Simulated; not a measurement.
**Nb10Si2Sn3: a short molecular-dynamics run**

Aim: set Nb10Si2Sn3 (a defect cell, 15 atoms, not relaxed) in motion for 8 steps of 1 fs under a Langevin thermostat at 1200 K, and see how temperature, energy and positions respond.

Program: an electronic-structure code. Level of theory: DFT PBE, plane waves, PAW, scalar-relativistic, no spin polarisation. These are calculated values, not measurements.

**1. The structure to begin with**

The cell holds 15 atoms (Nb10Si2Sn3): a = 5.202 Å, b = 8.022 Å, c = 7.987 Å, α = 95.91°, β = 108.74°, γ = 70.76°.

As a file:

```
Sn Nb Si
1.0
     0.01865   -0.00184    5.20166
     5.37414   -5.34806    2.62184
     5.34803    5.34060   -2.58359
Sn Nb Si
3 10 2
Direct
  0.14844 0.15101 0.47012
  0.35455 0.47190 0.14484
  0.86812 0.83083 0.50539
  0.18659 0.79538 0.27500
  0.07334 0.71144 0.82814
  0.76843 0.17887 0.71158
  0.92552 0.30737 0.12235
  0.27306 0.26554 0.82654
  0.50365 0.82127 0.75655
  0.70425 0.71648 0.13758
  0.52324 0.15307 0.26111
  0.71043 0.52892 0.48032
  0.25054 0.52882 0.52163
  0.23844 0.97749 0.99220
  0.70374 0.02860 0.98656
```

**2. Dynamics**

The input, input.yaml:

```yaml
crystal:
  lattice:
    - [0.018646, -0.001838, 5.201659]
    - [5.374139, -5.348061, 2.621842]
    - [5.34803, 5.340598, -2.583588]
  atoms:
    - { symbol: Sn, position: [0.148444, 0.151009, 0.470123] }
    - { symbol: Sn, position: [0.354546, 0.471902, 0.144844] }
    - { symbol: Sn, position: [0.868118, 0.830829, 0.505388] }
    - { symbol: Nb, position: [0.186592, 0.795382, 0.275001] }
    - { symbol: Nb, position: [0.073343, 0.711439, 0.828141] }
    - { symbol: Nb, position: [0.768431, 0.178869, 0.711578] }
    - { symbol: Nb, position: [0.925519, 0.307368, 0.122351] }
    - { symbol: Nb, position: [0.27306, 0.26554, 0.826535] }
    - { symbol: Nb, position: [0.503655, 0.821274, 0.756546] }
    - { symbol: Nb, position: [0.704246, 0.71648, 0.13758] }
    - { symbol: Nb, position: [0.523239, 0.153066, 0.261115] }
    - { symbol: Nb, position: [0.710431, 0.528917, 0.480321] }
    - { symbol: Nb, position: [0.250537, 0.528822, 0.521633] }
    - { symbol: Si, position: [0.238435, 0.97749, 0.992197] }
    - { symbol: Si, position: [0.703739, 0.0286, 0.98656] }
kpoints:
  mp_grid: { grid: [3, 2, 2] }
magnetization:
  spin_polarized: false
scf:
  occupations: { method: fermi_dirac, width: 0.1 }
  max_iter: 100
hamiltonian:
  pseudopotentials: { kind: paw }
  xc: pbe
basis:
  ecutwfc: 420
md:
  timestep: 1.0
  n_steps: 8
  ensemble: nvt_langevin
  temperature: 1200.0
  initial_velocities: maxwell_boltzmann
  seed: 274700
accuracy: 2.5
```

Started as:

```console
$ dft run input.yaml --threads 2 --pin off --max-ram 2560MiB --backend cpu --events-out ev --progress --plain --runs-dir out
```

What it wrote:

```text
Error: YAML parse error: error: line 41 column 1: unknown variant `2.5`, expected one of low, medium, high
  --> <input>:41:1
   |
39 |   initial_velocities: maxwell_boltzmann
40 |   seed: 274700
41 | accuracy: 2.5
   | ^ unknown variant `2.5`, expected one of low, medium, high
42 | checkpoint: { write: ck, compress: false, write_wavefunctions: fa…
   |
```

It took 0.03 s on 2 threads of AMD EPYC 9R14 (Zen 4), shared host; peak memory 0.033 GiB.

The input was refused before any calculation.

**3. Diagnosis**

The program refused the input before any cycle. It says: «line 41 column 1: unknown variant `2.5`, expected one of low, medium, high»

The key wants another kind of value (number, word, list or true/false) than the one typed.

The cure: type the value in the form the key wants.

**4. What came out**

```
quantity    value
 outcome  refused
```

No trajectory came of this input.
